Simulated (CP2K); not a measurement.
# triplet BCl2F, step by step

We compute energy and forces (triplet BCl2F, UHF/TZVP-MOLOPT-PBE0-GTH), then energy and gradient (singlet BCl2F, HF/TZVP-MOLOPT-PBE0-GTH), then energy and gradient (triplet BCl2F, UHF/TZVP-MOLOPT-PBE0-GTH), then energy and forces (singlet BCl2F, HF/TZVP-MOLOPT-PBE0-GTH), then energy and gradient (triplet BCl2F, UHF/TZVP-MOLOPT-PBE0-GTH), then energy and forces (singlet BCl2F, HF/TZVP-MOLOPT-PBE0-GTH), then energy and gradient (triplet BCl2F, UHF/TZVP-MOLOPT-PBE0-GTH) of BCl2F. The setting varied is the admm basis. 

The calculation is run with CP2K 2026.2.

1 further run of the same task is left out (set aside as unsound or not needed).

### Step 1. The structure to begin with

The species is BCl2F (4 atoms), meant as a triplet with charge 0. SMILES of the parent species: `FB(Cl)Cl`. The shape is that of a GFN2-xTB optimisation. That shape belongs to the parent species and isn't relaxed for this state.

Bond lengths: F1–B2 1.323 Å, B2–Cl3 1.711 Å, B2–Cl4 1.711 Å. Angles: F1–B2–Cl3 118.2°, F1–B2–Cl4 118.1°, Cl3–B2–Cl4 123.7°.

### Step 2. Energy and forces at UHF/TZVP-MOLOPT-PBE0-GTH (core potential, admm exchange PBEX, admm type ADMM2) (run 1)

Contents of molecule.xyz:

```xyz
4

F      0.114530    -1.157550    -0.772510
B      0.005090    -0.058900    -0.043290
Cl    -1.540110     0.360660     0.561040
Cl     1.420490     0.855790     0.254760
```

Contents of gas.inp:

```
&GLOBAL
  PROJECT_NAME gas
  RUN_TYPE ENERGY_FORCE
  PRINT_LEVEL MEDIUM
&END
&FORCE_EVAL
  METHOD QUICKSTEP
  &DFT
    BASIS_SET_FILE_NAME BASIS_MOLOPT_UZH
    BASIS_SET_FILE_NAME BASIS_ADMM_UZH
    POTENTIAL_FILE_NAME POTENTIAL_UZH
    CHARGE 0
    MULTIPLICITY 3
    SPIN_POLARIZED T
    &QS
      METHOD GPW
      EPS_DEFAULT 1.0E-10
    &END
    &MGRID
      CUTOFF 400
      REL_CUTOFF 50
      NGRIDS 4
    &END
    &POISSON
      PERIODIC NONE
      POISSON_SOLVER MULTIPOLE
    &END
    &SCF
      SCF_GUESS ATOMIC
      EPS_SCF 1.0E-06
      MAX_SCF 30
      &OT ON
        MINIMIZER DIIS
        PRECONDITIONER FULL_ALL
      &END
      &OUTER_SCF
        EPS_SCF 1.0E-06
        MAX_SCF 5
      &END
    &END
    &XC
      &XC_FUNCTIONAL NONE
      &END
      &HF
        FRACTION 1
        &SCREENING
          EPS_SCHWARZ 1.0E-09
          SCREEN_ON_INITIAL_P F
        &END
        &INTERACTION_POTENTIAL
          POTENTIAL_TYPE COULOMB
        &END
        &MEMORY
          MAX_MEMORY 1750
        &END
      &END
    &END
    &AUXILIARY_DENSITY_MATRIX_METHOD
      ADMM_TYPE ADMM2
      EXCH_CORRECTION_FUNC PBEX
    &END
    &PRINT
      &MOMENTS
        PERIODIC F
        REFERENCE COM
        MAX_MOMENT 1
      &END
      &MO_CUBES
        NLUMO 3
        NHOMO -1
        WRITE_CUBE F
      &END
      &HIRSHFELD OFF
      &END
    &END
  &END
  &SUBSYS
    &CELL
      ABC [angstrom] 10 9 8.3
      PERIODIC NONE
    &END
    &TOPOLOGY
      COORD_FILE_NAME molecule.xyz
      COORD_FILE_FORMAT XYZ
      &CENTER_COORDINATES
      &END
    &END
    &KIND F
      BASIS_SET ORB TZVP-MOLOPT-PBE0-GTH-q7
      BASIS_SET AUX_FIT admm-dz-q7
      POTENTIAL GTH-PBE0-q7
    &END
    &KIND B
      BASIS_SET ORB TZVP-MOLOPT-PBE0-GTH-q3
      BASIS_SET AUX_FIT admm-dz-q3
      POTENTIAL GTH-PBE0-q3
    &END
    &KIND Cl
      BASIS_SET ORB TZVP-MOLOPT-PBE0-GTH-q7
      BASIS_SET AUX_FIT admm-dz-q7
      POTENTIAL GTH-PBE0-q7
    &END
  &END
  &PRINT
    &FORCES ON
    &END
  &END
&END
```

Launch:

```bash
$ OMP_NUM_THREADS=2 cp2k.psmp gas.inp > gas.out
```

The log of the run:

```text
CP2K| version string:                                       CP2K version 2026.2
 CP2K| Input file name                                                   gas.inp

[... 357 lines left out ...]
  Hartree energy:                                              58.02048705754829
[... 92 lines left out ...]
  Exchange-correlation energy:                                 -0.43789778397452
[... 92 lines left out ...]
  Hartree-Fock Exchange energy:                               -10.09452573226649
[... 93 lines left out ...]
  Total energy:                                               -55.87346345224124
[... 93 lines left out ...]
  outer SCF iter =    5 RMS gradient =   0.13E-04 energy =        -55.8750713420
[... 92 lines left out ...]
  outer SCF loop FAILED to converge after    6 iterations or  180 steps
[... 1 line left out ...]
 *******************************************************************************
 *   ___                                                                       *
 *  /   \                                                                      *
 * [ABORT]                                                                     *
 *  \___/     SCF run NOT converged. To continue the calculation regardless,   *
 *    |             please set the keyword IGNORE_CONVERGENCE_FAILURE.         *
 *  O/|                                                                        *
 * /| |                                                                        *
 * / \                                                            qs_scf.F:702 *
 *******************************************************************************

 ===== Routine Calling Stack =====

            4 scf_env_do_scf
            3 qs_energies
            2 qs_forces
            1 CP2K

Program received signal SIGABRT: Process abort signal.
```

Wall time 5.6 min (2 threads of Arm Neoverse V2, shared host); peak memory 1.1 GiB.

The iterations ended before the threshold was met.

### Step 3. The singlet: energy and gradient at HF/TZVP-MOLOPT-PBE0-GTH (core potential, admm exchange PBEX, admm type ADMM2) (run 2)

molecule.xyz is that of step 2.

Contents of molecule.inp:

```
&GLOBAL
  PROJECT_NAME molecule
  RUN_TYPE ENERGY_FORCE
  PRINT_LEVEL MEDIUM
&END GLOBAL

&FORCE_EVAL
  METHOD Quickstep
  &DFT
    BASIS_SET_FILE_NAME BASIS_MOLOPT_UZH
    BASIS_SET_FILE_NAME BASIS_ADMM_UZH
    POTENTIAL_FILE_NAME POTENTIAL_UZH
    &QS
      METHOD GPW
      EPS_DEFAULT 1.0E-10
    &END QS
    &MGRID
      CUTOFF 400
      REL_CUTOFF 50
      NGRIDS 4
    &END MGRID
    &POISSON
      PERIODIC NONE
      POISSON_SOLVER MULTIPOLE
    &END POISSON
    &SCF
      SCF_GUESS ATOMIC
      EPS_SCF 1.0E-06
      MAX_SCF 100
      ADDED_MOS 3
      &DIAGONALIZATION
        ALGORITHM STANDARD
      &END DIAGONALIZATION
      &MIXING
        METHOD DIRECT_P_MIXING
        ALPHA 0.4
      &END MIXING
    &END SCF
    &XC
      &XC_FUNCTIONAL NONE
      &END XC_FUNCTIONAL
      &HF
        FRACTION 1
        &SCREENING
          EPS_SCHWARZ 1.0E-09
        &END SCREENING
        &MEMORY
          MAX_MEMORY 1750
        &END MEMORY
      &END HF
    &END XC
    &AUXILIARY_DENSITY_MATRIX_METHOD
      ADMM_TYPE ADMM2
      EXCH_CORRECTION_FUNC PBEX
    &END AUXILIARY_DENSITY_MATRIX_METHOD
    &PRINT
      &MOMENTS
        PERIODIC F
        REFERENCE COM
        MAX_MOMENT 1
      &END MOMENTS
      &MO ON
        ENERGIES T
        OCCUPATION_NUMBERS T
        NDIGITS 6
        &EACH
          QS_SCF 0
        &END EACH
        ADD_LAST NUMERIC
      &END MO
      &HIRSHFELD OFF
      &END HIRSHFELD
    &END PRINT
  &END DFT
  &SUBSYS
    &CELL
      ABC 10 9 8.3
      PERIODIC NONE
    &END CELL
    &TOPOLOGY
      COORD_FILE_NAME molecule.xyz
      COORD_FILE_FORMAT XYZ
      &CENTER_COORDINATES
      &END CENTER_COORDINATES
    &END TOPOLOGY
    &KIND F
      BASIS_SET ORB TZVP-MOLOPT-PBE0-GTH-q7
      BASIS_SET AUX_FIT admm-dzp-q7
      POTENTIAL GTH-PBE0-q7
    &END KIND
    &KIND B
      BASIS_SET ORB TZVP-MOLOPT-PBE0-GTH-q3
      BASIS_SET AUX_FIT admm-dzp-q3
      POTENTIAL GTH-PBE0-q3
    &END KIND
    &KIND Cl
      BASIS_SET ORB TZVP-MOLOPT-PBE0-GTH-q7
      BASIS_SET AUX_FIT admm-dzp-q7
      POTENTIAL GTH-PBE0-q7
    &END KIND
  &END SUBSYS
  &PRINT
    &FORCES ON
    &END FORCES
  &END PRINT
&END FORCE_EVAL
```

Launch:

```bash
$ OMP_NUM_THREADS=2 cp2k.psmp -i molecule.inp -o molecule.out
```

The log of the run:

```text
CP2K| version string:                                       CP2K version 2026.2
[...]
 GLOBAL| Method name                                                        CP2K
[...]
 GLOBAL| Run type                                                   ENERGY_FORCE
[...]
 DFT| Spin restricted Kohn-Sham (RKS) calculation                            RKS
 DFT| Multiplicity                                                             1
[...]
 DFT| Charge                                                                   0
[...]
 QS| Method:                                                                 GPW
[...]
 QS| Density cutoff [a.u.]:                                                200.0
[...]
 QS| Relative density cutoff [a.u.]:                                        25.0
[...]
                             - Atoms:                                          4
[...]
                             - Spherical basis functions:                     68
[...]
 Number of electrons:                                                         24
[...]
     1 P_Mix/Diag. 0.40E+00    1.5     2.69059959       -54.1111488380 -5.41E+01
[...]
    17 DIIS/Diag.  0.90E-06    1.1     0.00000084       -56.1717506667 -5.39E-11
  *** SCF run converged in    17 steps ***
[...]
  Overlap energy of the core charge distribution:               0.00000053802960
  Self energy of the core charge distribution:               -138.86445655612192
  Core Hamiltonian energy:                                     35.23344575028140
  Hartree energy:                                              58.02594072105048
  Exchange-correlation energy:                                 -0.37151264783995
  Hartree-Fock Exchange energy:                               -10.19516847211329
  Total energy:                                               -56.17175066671366
[...]
  Dipole moment [Debye]
    X= -0.4806358E-01 Y=  0.4085417E+00 Z=  0.2553235E+00  Total=      0.4841554
  Decoupling Energy:                                               0.0001143712
 ENERGY| Total FORCE_EVAL ( QS ) energy [hartree]            -56.171750666715432
 FORCES| Atomic forces [hartree/bohr]
 FORCES|   Atom     x               y               z               |f|
 FORCES|      1  4.02468895E-03 -1.21644240E-02 -1.02996366E-02   1.64393993E-02
 FORCES|      2  1.21370494E-03 -1.10952992E-02 -6.46972017E-03   1.29010086E-02
 FORCES|      3 -2.49665707E-02  8.50771046E-03  1.05368993E-02   2.84031167E-02
 FORCES|      4  2.25287469E-02  1.66342089E-02  5.73175177E-03   2.85848618E-02
 FORCES| Sum     2.80057016E-03  1.88219616E-03 -5.00705679E-04
 FORCES| Total atomic force                                       3.41124051E-03
[...]
```

It took 21 s on 2 threads of Arm Neoverse V2, shared host; peak memory 0.93 GiB.

Runs 3 to 6 aren't shown in full; the table further down has their settings and results.

### Step 4. Energy and gradient at UHF/TZVP-MOLOPT-PBE0-GTH (core potential, admm exchange PBEX, admm type ADMM2) (run 7)

molecule.xyz is that of step 3.

Contents of gas.inp:

```
&GLOBAL
 PROJECT gas
 RUN_TYPE ENERGY_FORCE
 PRINT_LEVEL MEDIUM
&END GLOBAL
&FORCE_EVAL
 METHOD QUICKSTEP
 &DFT
  BASIS_SET_FILE_NAME BASIS_MOLOPT_UZH
  BASIS_SET_FILE_NAME BASIS_ADMM_UZH
  POTENTIAL_FILE_NAME POTENTIAL_UZH
  MULTIPLICITY 3
  UKS T
  &QS
   METHOD GPW
   EPS_DEFAULT 1.0E-10
  &END QS
  &MGRID
   CUTOFF 400
   REL_CUTOFF 50
   NGRIDS 4
  &END MGRID
  &POISSON
   PERIODIC NONE
   POISSON_SOLVER MULTIPOLE
  &END POISSON
  &SCF
   SCF_GUESS ATOMIC
   EPS_SCF 1.0E-06
   MAX_SCF 30
   &OT
    MINIMIZER DIIS
    PRECONDITIONER FULL_ALL
   &END OT
   &OUTER_SCF
    EPS_SCF 1.0E-06
    MAX_SCF 5
   &END OUTER_SCF
  &END SCF
  &XC
   &XC_FUNCTIONAL NONE
   &END XC_FUNCTIONAL
   &HF
    FRACTION 1
    &SCREENING
     EPS_SCHWARZ 1.0E-09
    &END SCREENING
    &MEMORY
     MAX_MEMORY 1750
    &END MEMORY
   &END HF
  &END XC
  &AUXILIARY_DENSITY_MATRIX_METHOD
   ADMM_TYPE ADMM2
   EXCH_CORRECTION_FUNC PBEX
  &END AUXILIARY_DENSITY_MATRIX_METHOD
  &PRINT
   &MOMENTS
    PERIODIC F
    REFERENCE COM
    MAX_MOMENT 1
   &END MOMENTS
   &MO_CUBES
    NLUMO 3
    NHOMO -1
    WRITE_CUBE F
   &END MO_CUBES
   &HIRSHFELD OFF
   &END HIRSHFELD
  &END PRINT
 &END DFT
 &SUBSYS
  &CELL
   ABC 10 9 8.3
   PERIODIC NONE
  &END CELL
  &TOPOLOGY
   COORD_FILE_NAME molecule.xyz
   COORD_FILE_FORMAT XYZ
   &CENTER_COORDINATES
   &END CENTER_COORDINATES
  &END TOPOLOGY
  &KIND F
   BASIS_SET ORB TZVP-MOLOPT-PBE0-GTH-q7
   BASIS_SET AUX_FIT admm-tz2p-q7
   POTENTIAL GTH-PBE0-q7
  &END KIND
  &KIND B
   BASIS_SET ORB TZVP-MOLOPT-PBE0-GTH-q3
   BASIS_SET AUX_FIT admm-tz2p-q3
   POTENTIAL GTH-PBE0-q3
  &END KIND
  &KIND Cl
   BASIS_SET ORB TZVP-MOLOPT-PBE0-GTH-q7
   BASIS_SET AUX_FIT admm-tz2p-q7
   POTENTIAL GTH-PBE0-q7
  &END KIND
 &END SUBSYS
 &PRINT
  &FORCES ON
  &END FORCES
 &END PRINT
&END FORCE_EVAL
```

Launch:

```bash
$ OMP_NUM_THREADS=2 cp2k.psmp gas.inp > gas.out
```

The log of the run:

```text
CP2K| version string:                                       CP2K version 2026.2
 CP2K| Input file name                                                   gas.inp

[... 357 lines left out ...]
  Hartree energy:                                              57.83187067602425
[... 92 lines left out ...]
  Exchange-correlation energy:                                 -0.16124779151211
[... 92 lines left out ...]
  Hartree-Fock Exchange energy:                               -10.53569748406586
[... 93 lines left out ...]
  Total energy:                                               -55.96951941598093
[... 93 lines left out ...]
  outer SCF iter =    5 RMS gradient =   0.26E-03 energy =        -56.1147674003
[... 92 lines left out ...]
  outer SCF loop FAILED to converge after    6 iterations or  180 steps
[... 1 line left out ...]
 *******************************************************************************
 *   ___                                                                       *
 *  /   \                                                                      *
 * [ABORT]                                                                     *
 *  \___/     SCF run NOT converged. To continue the calculation regardless,   *
 *    |             please set the keyword IGNORE_CONVERGENCE_FAILURE.         *
 *  O/|                                                                        *
 * /| |                                                                        *
 * / \                                                            qs_scf.F:702 *
 *******************************************************************************

 ===== Routine Calling Stack =====

            4 scf_env_do_scf
            3 qs_energies
            2 qs_forces
            1 CP2K

Program received signal SIGABRT: Process abort signal.
```

Wall time 6.6 min (2 threads of Arm Neoverse V2, shared host); peak memory 1.3 GiB.

The run stopped without converging.

### Step 5. All runs side by side

```csv
run,level,admm basis,iteration cap,partner,energy (Eh),wall time
1,"UHF/TZVP-MOLOPT-PBE0-GTH (core potential, admm exchange PBEX, admm type ADMM2)",admm-dz,30,triplet,not converged,5.6 min
2,"HF/TZVP-MOLOPT-PBE0-GTH (core potential, admm exchange PBEX, admm type ADMM2)",admm-dzp,100,base,-56.171751,21 s
3,"UHF/TZVP-MOLOPT-PBE0-GTH (core potential, admm exchange PBEX, admm type ADMM2)",admm-dzp,30,triplet,not converged,5.6 min
4,"HF/TZVP-MOLOPT-PBE0-GTH (core potential, admm exchange PBEX, admm type ADMM2)",admm-tzp,100,base,-56.232380,22 s
5,"UHF/TZVP-MOLOPT-PBE0-GTH (core potential, admm exchange PBEX, admm type ADMM2)",admm-tzp,30,triplet,not converged,6 min
6,"HF/TZVP-MOLOPT-PBE0-GTH (core potential, admm exchange PBEX, admm type ADMM2)",admm-tz2p,100,base,-56.235973,30 s
7,"UHF/TZVP-MOLOPT-PBE0-GTH (core potential, admm exchange PBEX, admm type ADMM2)",admm-tz2p,30,triplet,not converged,6.6 min
```

### Step 6. What came out

| quantity | value |
| --- | --- |
| singlet, run 6: total energy | -56.23597 Eh |
| singlet, run 6: dipole moment | 0.46 D |
| singlet, run 6: HOMO energy | -12.88 eV |
| singlet, run 6: LUMO energy | 2.86 eV |
| singlet, run 6: HOMO–LUMO gap | 15.74 eV |
| singlet, run 6: largest force on an atom | 1.474 eV/Å |

Over the runs the total energy spans 1.748 eV. All runs together took 25 min, the longest 6.6 min. 4 of the 7 runs did not end normally.
